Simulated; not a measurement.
A first try at an atomisation energy of C3H7B, SMILES BCC=C, using the Python package of the program (0.2.0).

The cells in order, each with its output:

**Cell 1**
```python
from collections import Counter

import dft
```

**Cell 2**
```python
def energy(molecule, charge=0, unpaired=0):
    calc = molecule.calculation().basis(gaussian='cc-pVTZ').functional('r2scan0')
    if charge:
        calc = calc.charge(charge)
    if unpaired:
        calc = calc.spin('collinear', total=unpaired)
    return calc.run(threads=1).report()['free_energy_ev']
```

**Cell 3**
```python
geometry_ang = [
    ('B', [-1.3082, 0.7224, -0.5506]),
    ('C', [0.176, 0.871, -0.1604]),
    ('C', [0.55, -0.2734, 0.7059]),
    ('C', [0.8508, -1.4927, 0.2254]),
    ('H', [-1.6656, 0.6948, -1.7178]),
    ('H', [-2.1906, 0.7775, 0.2734]),
    ('H', [0.3537, 1.8274, 0.3971]),
    ('H', [0.8495, 0.9163, -1.0801]),
    ('H', [0.743, -0.0808, 1.8221]),
    ('H', [0.6404, -1.7091, -0.8045]),
    ('H', [1.0664, -2.3106, 0.9101]),
]
geometry = dft.Crystal.molecule()
for symbol, xyz in geometry_ang:
    geometry = geometry.atom(symbol, xyz)
```

**Cell 4**
```python
# unpaired electrons of the ground-state atoms
unpaired = {'B': 1, 'C': 2, 'H': 1}
counts = Counter(site.symbol for site in geometry.cartesian_sites)
atom_energy = {s: energy(dft.Crystal.molecule().atom(s, (0, 0, 0)), 0, unpaired[s]) for s in counts}
whole = energy(geometry, 0, 0)
for s, e in atom_energy.items():
    print(f'{s:2s} x{counts[s]}  {e:14.5f} eV')
print(f'C3H7B: {whole:.5f} eV')
split = sum(counts[s] * e for s, e in atom_energy.items()) - whole
print(f'atomisation energy (no zero-point term): {23.060548 * split:.1f} kcal/mol, {split / sum(counts.values()):.3f} eV an atom')
```
Output:
```text
Traceback (most recent call last):
  File "<cell 4>", line 4, in <module>
    atom_energy = {s: energy(dft.Crystal.molecule().atom(s, (0, 0, 0)), 0, unpaired[s]) for s in counts}
                      ~~~~~~^^^^^^^^^^^^^^^^^^^^^^^^^^^^^^^^^^^^^^^^^^^^^^^^^^^^^^^^^^^^^^
  File "<cell 2>", line 7, in energy
    return calc.run(threads=1).report()['free_energy_ev']
           ~~~~~~~~~~~~~~~~~~~~~~~~~~^^
TypeError: 'dict' object is not callable
```

Find the fault and give the corrected session.

The fault: report is a dict, not a method. The change:

```diff
--- before
+++ after
@@
         calc = calc.spin('collinear', total=unpaired)
-    return calc.run(threads=1).report()['free_energy_ev']
+    return calc.run(threads=1).report['free_energy_ev']
```

The cells in order, each with its output:

(earlier cells as before)

**Cell 2**
```python
def energy(molecule, charge=0, unpaired=0):
    calc = molecule.calculation().basis(gaussian='cc-pVTZ').functional('r2scan0')
    if charge:
        calc = calc.charge(charge)
    if unpaired:
        calc = calc.spin('collinear', total=unpaired)
    return calc.run(threads=1).report['free_energy_ev']
```

**Cell 3**
```python
geometry_ang = [
    ('B', [-1.3082, 0.7224, -0.5506]),
    ('C', [0.176, 0.871, -0.1604]),
    ('C', [0.55, -0.2734, 0.7059]),
    ('C', [0.8508, -1.4927, 0.2254]),
    ('H', [-1.6656, 0.6948, -1.7178]),
    ('H', [-2.1906, 0.7775, 0.2734]),
    ('H', [0.3537, 1.8274, 0.3971]),
    ('H', [0.8495, 0.9163, -1.0801]),
    ('H', [0.743, -0.0808, 1.8221]),
    ('H', [0.6404, -1.7091, -0.8045]),
    ('H', [1.0664, -2.3106, 0.9101]),
]
geometry = dft.Crystal.molecule()
for symbol, xyz in geometry_ang:
    geometry = geometry.atom(symbol, xyz)
```

**Cell 4**
```python
# unpaired electrons of the ground-state atoms
unpaired = {'B': 1, 'C': 2, 'H': 1}
counts = Counter(site.symbol for site in geometry.cartesian_sites)
atom_energy = {s: energy(dft.Crystal.molecule().atom(s, (0, 0, 0)), 0, unpaired[s]) for s in counts}
whole = energy(geometry, 0, 0)
for s, e in atom_energy.items():
    print(f'{s:2s} x{counts[s]}  {e:14.5f} eV')
print(f'C3H7B: {whole:.5f} eV')
split = sum(counts[s] * e for s, e in atom_energy.items()) - whole
print(f'atomisation energy (no zero-point term): {23.060548 * split:.1f} kcal/mol, {split / sum(counts.values()):.3f} eV an atom')
```
Output:
```text
B  x1      -670.45432 eV
C  x3     -1029.49570 eV
H  x7       -13.60218 eV
C3H7B: -3898.23042 eV
atomisation energy (no zero-point term): 1016.4 kcal/mol, 4.007 eV an atom
```

Notes:
- Total energies depend on the basis set; only differences at equal settings carry meaning.
- The geometry is a force-field or estimated start, not a minimum of this method, and the basis set is short of its limit. All parts are taken at fixed geometry, without zero-point energy.

Time and hardware: 7 timed runs behind this (1 unconverged or failed) lasted 0.3 to 11 s of wall time each (median 0.53 s), on one thread of Arm Neoverse V2. The hosts were shared, so the times are rough. The program was a development build.
